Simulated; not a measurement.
# CsHS: the cost of one run

Method: DFT PBEsol, scalar-relativistic, plane waves, PAW.

## (1) The structure to begin with

The structure is tetragonal, space group P4/nmm (No. 129). Conventional cell: a = 4.659 Å, b = 4.659 Å, c = 7.430 Å, α = 90.00°, β = 90.00°, γ = 90.00°. Cs (site symmetry 4mm) is surrounded by 4 H at 3.38 Å and 5 S at 3.42 to 3.45 Å. H (site symmetry -4m2) is surrounded by 4 S at 2.79 Å and 4 H at 3.29 Å and 4 Cs at 3.38 Å. Around S (site symmetry 4mm) lie 4 H at 2.79 Å and 5 Cs at 3.42 to 3.45 Å.

Coordinates:

```xyz
6
Lattice="4.6590 0.0000 0.0000 0.0000 4.6590 0.0000 0.0000 0.0000 7.4300" Properties=species:S:1:pos:R:3 pbc="T T T"
Cs    2.3295    0.0000    4.9781
Cs    0.0000    2.3295    2.4519
H     0.0000    0.0000    0.0000
H     2.3295    2.3295    0.0000
S     2.3295    0.0000    1.5276
S     0.0000    2.3295    5.9024
```

This is candidate A: KLiTe type (P4/nmm, No. 129).

(A quick probe on a coarse mesh, which set the mesh and smearing, is not shown.)

## (3) Rough relaxation on the coarse mesh (candidate A)

File input.yaml:

```yaml
crystal:
  lattice:
    - [4.659015122, 0.0, 0.0]
    - [0.0, 4.659015122, 0.0]
    - [0.0, 0.0, 7.4299689391]
  atoms:
    - { symbol: Cs, position: [0.5, 0.0, 0.67] }
    - { symbol: Cs, position: [0.0, 0.5, 0.33] }
    - { symbol: H, position: [0.0, 0.0, 0.0] }
    - { symbol: H, position: [0.5, 0.5, 0.0] }
    - { symbol: S, position: [0.5, 0.0, 0.2056] }
    - { symbol: S, position: [0.0, 0.5, 0.7944] }
basis:
  ecutwfc: 420
kpoints:
  mp_grid: { grid: [4, 4, 4] }
hamiltonian:
  xc: pbesol
scf:
  occupations: { method: gaussian, width: 0.1 }
  lower_state_search: "off"
output:
  forces: true
  stress: true
  eigenvalues: true
relax:
  adjacent_minimum: "off"
  f_tol: 0.04
  max_steps: 70
  cell: { stress_tol: 0.4 }
```

Launch:

```sh
dft run input.yaml --threads 1 --pin off --max-ram 2560MiB --backend cpu --events-out ev --progress --plain --runs-dir out
```

**Question.** How long does this run take on 1 thread of Arm Neoverse V1, shared host, and how much memory does it need?

About 38 s, with a peak of 0.4 GiB.
